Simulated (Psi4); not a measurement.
# PBE0/6-31G(d) (spherical functions) run of GaSiH4OF (SMILES [F][GaH][O][SiH3]), part 2 of 2

Psi4 1.11.

### Step 3. The distorted shape: the energy at PBE0/6-31G(d) (spherical functions)

File calc.py:

```python
import psi4

psi4.set_memory('2200 MB')
psi4.set_num_threads(1)
psi4.set_output_file('fgah4osi.out', False)

molecule = psi4.geometry("""
F      1.048378     1.617611     1.794457
Ga     1.515178     1.365811     0.125757
O      0.513478     0.170411    -0.695743
Si    -0.952800    -0.945800    -0.299100
H      2.684378     2.129811    -0.514843
H     -1.287500    -1.717200    -1.523200
H     -0.618600    -1.894300     0.796900
H     -2.137300    -0.143800     0.108800
symmetry c1
""")

options = {'basis': '6-31G*', 'puream': True, 'e_convergence': 1e-09, 'd_convergence': 1e-08, 'scf_type': 'pk', 'dft_radial_points': 99, 'dft_spherical_points': 590}
psi4.set_options(options)

e, wfn = psi4.energy('PBE0', molecule=molecule, return_wfn=True)
psi4.oeprop(wfn, 'MAYER_INDICES', 'DIPOLE', 'QUADRUPOLE')
print('E =', round(e, 9))
for k, v in sorted(psi4.core.scalar_variables().items()):
    print(f'{k:45s} {v:18.10f}')
```

The run is started by

```
$ python calc.py
```

fgah4osi.out:

```text
Psi4 1.11 release

   => Loading Basis Set <=

    Name: 6-31G*
    Role: ORBITAL
    Keyword: BASIS

         ---------------------------------------------------------
                                   SCF
                              RKS Reference
                        1 Threads,   2098 MiB Core
         ---------------------------------------------------------

  ==> Geometry <==

    Molecular point group: c1
    Full point group: C1

    Geometry (in Angstrom), charge = 0, multiplicity = 1:

       Center              X                  Y                   Z               Mass
    ------------   -----------------  -----------------  -----------------  -----------------
         F            0.279296841868     0.885613899755     1.631706262723    18.998403162730
         GA           0.746096841868     0.633813899755    -0.036993737277    68.925573500000
         O           -0.255603158132    -0.561586100245    -0.858493737277    15.994914619570
         SI          -1.721881158132    -1.677797100245    -0.461850737277    27.976926534650
         H            1.915296841868     1.397813899755    -0.677593737277     1.007825032230
         H           -2.056581158132    -2.449197100245    -1.685950737277     1.007825032230
         H           -1.387681158132    -2.626297100245     0.634149262723     1.007825032230
         H           -2.906381158132    -0.875797100245    -0.053950737277     1.007825032230

  Running in c1 symmetry.

  Rotational constants: A =      0.27462  B =      0.05655  C =      0.04767 [cm^-1]
  Rotational constants: A =   8232.91813  B =   1695.25766  C =   1429.20447 [MHz]
  Nuclear repulsion =  338.897794062359822

  Charge       = 0
  Multiplicity = 1
  Electrons    = 66
  Nalpha       = 33
  Nbeta        = 33

  ==> Algorithm <==

  SCF Algorithm Type is PK.
  DIIS enabled.
  MOM disabled.
  Fractional occupation disabled.
  Guess Type is SAD.
  Energy threshold   = 1.00e-09
  Density threshold  = 1.00e-08
  Integral threshold = 1.00e-12

  ==> Primary Basis <==

  Basis Set: 6-31G*
    Blend: 6-31G*
    Number of shells: 40
    Number of basis functions: 86
    Number of Cartesian functions: 92
    Spherical Harmonics?: true
    Max angular momentum: 2

  ==> DFT Potential <==

   => LibXC <=

    Version 7.1.2

   => Composite Functional: PBE0 <=

    PBE0 Hyb-GGA Exchange-Correlation Functional

    Deriv               =              1
    GGA                 =           TRUE
    Meta                =          FALSE

    Exchange Hybrid     =           TRUE
    MP2 Hybrid          =          FALSE

   => Exchange Functionals <=

    0.7500   Perdew, Burke & Ernzerhof

   => Exact (HF) Exchange <=

    0.2500               HF

   => Correlation Functionals <=

    1.0000   Perdew, Burke & Ernzerhof

   => LibXC Density Thresholds  <==

    XC_HYB_GGA_XC_PBEH:  1.00E-15

   => Molecular Quadrature <=

    Radial Scheme          =       TREUTLER
    Pruning Scheme         =           NONE
    Nuclear Scheme         =       TREUTLER

    Blocking Scheme        =         OCTREE
    BS radius alpha        =              1
    Pruning alpha          =              1
    Radial Points          =             99
    Spherical Points       =            590
    Total Points           =         446929
    Total Blocks           =           3205
    Max Points             =            256
    Max Functions          =             83
    Weights Tolerance      =       1.00E-15

  ==> Integral Setup <==

  Using in-core PK algorithm.
   Calculation information:
      Number of atoms:                   8
      Number of AO shells:              40
      Number of primitives:            116
      Number of atomic orbitals:        92
      Number of basis functions:        86

      Integral cutoff                 1.00e-12
      Number of threads:                 1

  Performing in-core PK
  Using 13998822 doubles for integral storage.
  We computed 275164 shell quartets total.
  Whereas there are 336610 unique shell quartets.

  ==> DiskJK: Disk-Based J/K Matrices <==

    J tasked:                  Yes
    K tasked:                  Yes
    wK tasked:                  No
    Memory [MiB]:              810
    Schwarz Cutoff:          1E-12

  Cached 100.0% of DFT collocation blocks in 0.745 [GiB].

  Minimum eigenvalue in the overlap matrix is 2.0486646335E-02.
  Reciprocal condition number of the overlap matrix is 5.0809932809E-03.
    Using symmetric orthogonalization.

  ==> Pre-Iterations <==

  SCF Guess: Superposition of Atomic Densities via on-the-fly atomic UHF (no occupation information).

   -------------------------
    Irrep   Nso     Nmo
   -------------------------
     A         86      86
   -------------------------
    Total      86      86
   -------------------------

  ==> Iterations <==

                        Total Energy        Delta E     RMS |[F,P]|

   @RKS iter SAD: -2387.02779723119420   -2.38703e+03   0.00000e+00
   @RKS iter   1: -2389.22045557832325   -2.19266e+00   3.40084e-02 DIIS/ADIIS
   @RKS iter   2: -2347.49735376581566    4.17231e+01   1.11955e-01 ADIIS
   @RKS iter   3: -2389.12150366991455   -4.16241e+01   3.88127e-02 DIIS/ADIIS
   @RKS iter   4: -2390.99861822431330   -1.87711e+00   3.52263e-03 DIIS/ADIIS
   @RKS iter   5: -2390.96325712461021    3.53611e-02   4.61074e-03 DIIS/ADIIS
   @RKS iter   6: -2391.02661735877518   -6.33602e-02   3.11508e-04 DIIS/ADIIS
   @RKS iter   7: -2391.02694065146034   -3.23293e-04   1.06208e-04 DIIS/ADIIS
   @RKS iter   8: -2391.02696463620077   -2.39847e-05   4.68094e-05 DIIS
   @RKS iter   9: -2391.02696999316595   -5.35697e-06   4.66946e-06 DIIS
   @RKS iter  10: -2391.02697008028372   -8.71178e-08   6.49429e-07 DIIS
   @RKS iter  11: -2391.02697008227324   -1.98952e-09   1.43825e-07 DIIS
   @RKS iter  12: -2391.02697008236964   -9.64064e-11   2.24862e-08 DIIS
   @RKS iter  13: -2391.02697008237055   -9.09495e-13   3.13308e-09 DIIS
  Energy and wave function converged.

  ==> Post-Iterations <==

   Electrons on quadrature grid:
      Ntotal   =   66.0000002660 ; deviation = 2.660e-07

    Orbital Energies [Eh]
    ---------------------

    Doubly Occupied:

       1A   -372.922041     2A    -66.288587     3A    -46.097569
       4A    -40.816149     5A    -40.811285     6A    -40.811071
       7A    -24.723581     8A    -19.216838     9A     -5.608190
      10A     -5.367097    11A     -3.880635    12A     -3.870994
      13A     -3.869662    14A     -3.701998    15A     -3.699664
      16A     -3.699633    17A     -1.146669    18A     -0.971534
      19A     -0.883714    20A     -0.883096    21A     -0.881659
      22A     -0.876685    23A     -0.859254    24A     -0.563876
      25A     -0.483517    26A     -0.413202    27A     -0.403280
      28A     -0.389337    29A     -0.379186    30A     -0.377206
      31A     -0.355196    32A     -0.316498    33A     -0.314607

    Virtual:

      34A     -0.026780    35A     -0.025988    36A      0.024221
      37A      0.059079    38A      0.081758    39A      0.083103
      40A      0.086026    41A      0.105604    42A      0.152799
      43A      0.168615    44A      0.225475    45A      0.236800
      46A      0.240710    47A      0.249331    48A      0.281688
      49A      0.387596    50A      0.434343    51A      0.482612
      52A      0.535718    53A      0.565938    54A      0.575818
      55A      0.608812    56A      0.672883    57A      0.678101
      58A      0.725463    59A      0.781759    60A      1.036638
      61A      1.050849    62A      1.097963    63A      1.147136
      64A      1.172488    65A      1.176033    66A      1.342232
      67A      1.348454    68A      1.406162    69A      1.500676
      70A      1.584935    71A      1.794588    72A      1.822964
      73A      1.836898    74A      1.875120    75A      1.901249
      76A      1.961030    77A      1.996461    78A      2.099424
      79A      2.217337    80A      2.280022    81A      2.309073
      82A      2.855745    83A      2.877242    84A      3.007657
      85A      3.119783    86A      3.229228

    Final Occupation by Irrep:
              A
    DOCC [    33 ]
    NA   [    33 ]
    NB   [    33 ]

  @RKS Final Energy: -2391.02697008237055

   => Energetics <=

    Nuclear Repulsion Energy =            338.8977940623598215
    One-Electron Energy =               -4006.4651643380284440
    Two-Electron Energy =                1364.1497020233348394
    DFT Exchange-Correlation Energy =     -87.6093018300364861
    Empirical Dispersion Energy =           0.0000000000000000
    VV10 Nonlocal Energy =                  0.0000000000000000
    Total Energy =                      -2391.0269700823705534

Computation Completed

Properties will be evaluated at   0.000000,   0.000000,   0.000000 [a0]

Properties computed using the SCF density matrix

 Multipole Moments:

 ------------------------------------------------------------------------------------
     Multipole            Electronic (a.u.)      Nuclear  (a.u.)        Total (a.u.)
 ------------------------------------------------------------------------------------

 L = 1.  Multiply by 2.5417464519 to convert [e a0] to [Debye]
 Dipole X            :          9.3259541           -9.3424931           -0.0165390
 Dipole Y            :          9.1126189           -9.2909701           -0.1783512
 Dipole Z            :          2.5642678           -2.9832268           -0.4189590
 Magnitude           :                                                    0.4556417

 ------------------------------------------------------------------------------------

	total time  =         24 seconds =       0.40 minutes

Properties will be evaluated at   0.000000,   0.000000,   0.000000 [a0]
OEProp: No title given, name of density matrix used for the following properties is 'SCF density'

 Multipole Moments:

 ------------------------------------------------------------------------------------
     Multipole            Electronic (a.u.)      Nuclear  (a.u.)        Total (a.u.)
 ------------------------------------------------------------------------------------

 L = 1.  Multiply by 2.5417464519 to convert [e a0] to [Debye]
 Dipole X            :          9.3259541           -9.3424931           -0.0165390
 Dipole Y            :          9.1126189           -9.2909701           -0.1783512
 Dipole Z            :          2.5642678           -2.9832268           -0.4189590
 Magnitude           :                                                    0.4556417

 L = 2.  Multiply by 1.3450342976 to convert [e a0^2] to [Debye ang]
 Quadrupole XX       :       -306.7276730          279.4716919          -27.2559811
 Quadrupole XY       :       -257.0272928          258.4864435            1.4591507
 Quadrupole XZ       :        -62.5762711           62.7837838            0.2075126
 Quadrupole YY       :       -303.6075073          275.1937976          -28.4137097
 Quadrupole YZ       :       -104.0744668          101.9467097           -2.1277572
 Quadrupole ZZ       :       -165.3728189          130.6781506          -34.6946683
 Traceless XX        :        -48.1583400           51.0238119            2.8654719
 Traceless YY        :        -45.0381742           46.7459176            1.7077433
 Traceless ZZ        :         93.1965142          -97.7697295           -4.5732153

 ------------------------------------------------------------------------------------

  Mayer Bond Indices:

  Irrep: 1 Size: 8 x 8

                 1                   2                   3                   4                   5

    1     0.00000000000000     0.90574127603308     0.02439566191075     0.00930632339567     0.02520304348710
    2     0.90574127603308     0.00000000000000     1.04452947503263     0.05665543999894     0.93043746578683
    3     0.02439566191075     1.04452947503263     0.00000000000000     0.81899081443068     0.01423311127267
    4     0.00930632339567     0.05665543999894     0.81899081443068     0.00000000000000     0.01244780062587
    5     0.02520304348710     0.93043746578683     0.01423311127267     0.01244780062587     0.00000000000000
    6     0.00021501115345     0.00309575819565     0.00913594791896     0.93664046829631     0.00064942150789
    7     0.00009790967483     0.00391343328723     0.01746538981359     0.92400347808868     0.00038220912379
    8     0.00009761443341     0.00391735389211     0.01747223063990     0.92399840920240     0.00037978401508

                 6                   7                   8

    1     0.00021501115345     0.00009790967483     0.00009761443341
    2     0.00309575819565     0.00391343328723     0.00391735389211
    3     0.00913594791896     0.01746538981359     0.01747223063990
    4     0.93664046829631     0.92400347808868     0.92399840920240
    5     0.00064942150789     0.00038220912379     0.00037978401508
    6     0.00000000000000     0.01095778014773     0.01095269035323
    7     0.01095778014773     0.00000000000000     0.01019732227656
    8     0.01095269035323     0.01019732227656     0.00000000000000

  Atomic Valences:

 #  #
 Irrep: 1
      1:    0.965056840088282
      2:    2.948290202226475
      3:    1.946222631019170
      4:    3.682042734038543
      5:    0.983732835819243
      6:    0.971647077573212
      7:    0.967017522412412
      8:    0.967015404812702
```

On the terminal:

```text
E = -2391.026970082
CURRENT ENERGY                                  -2391.0269700824
CURRENT REFERENCE ENERGY                        -2391.0269700824
DD SOLVATION ENERGY                                 0.0000000000
DFT FUNCTIONAL TOTAL ENERGY                     -2391.0269700824
DFT TOTAL ENERGY                                -2391.0269700824
DFT VV10 ENERGY                                     0.0000000000
DFT XC ENERGY                                     -87.6093018300
GRID ELECTRONS ALPHA                               33.0000001330
GRID ELECTRONS BETA                                33.0000001330
GRID ELECTRONS TOTAL                               66.0000002660
NUCLEAR REPULSION ENERGY                          338.8977940624
ONE-ELECTRON ENERGY                             -4006.4651643380
PCM POLARIZATION ENERGY                             0.0000000000
PE ENERGY                                           0.0000000000
SCF ITERATION ENERGY                            -2391.0269700824
SCF ITERATIONS                                     13.0000000000
SCF TOTAL ENERGY                                -2391.0269700824
TWO-ELECTRON ENERGY                              1364.1497020233
XC GRID RADIAL POINTS                              99.0000000000
XC GRID SPHERICAL POINTS                          590.0000000000
XC GRID TOTAL POINTS                           446929.0000000000
```

It took 27 s on 1 thread of AMD EPYC 7R43 (Zen 3), shared host; peak memory 1.1 GiB.

### Step 4. Summary of results

What follows sums up all 2 parts.

Level: PBE0/6-31G* (spherical functions).

```
                                                          quantity           value
                                         first shape: total energy  -2391.04771 Eh
                                        first shape: dipole moment          1.60 D
                                          first shape: HOMO energy        -8.69 eV
                                          first shape: LUMO energy        -1.06 eV
                                        first shape: HOMO–LUMO gap         7.64 eV
                             first shape: largest force on an atom      0.521 eV/Å
                                     distorted shape: total energy  -2391.02697 Eh
                                    distorted shape: dipole moment          1.16 D
                                      distorted shape: HOMO energy        -8.56 eV
                                      distorted shape: LUMO energy        -0.73 eV
                                    distorted shape: HOMO–LUMO gap         7.83 eV
energy change with the O3–Si4 bond stretched from 1.639 to 1.885 Å        0.564 eV
```

What this shows: With the O3–Si4 bond stretched from 1.639 to 1.885 Å the energy rises by 0.56 eV (54.5 kJ/mol). The first shape isn't relaxed at this level, so the change isn't measured from a minimum. The largest force (first shape) is 0.52 eV/Å: the shape isn't a stationary point for this species at this level.
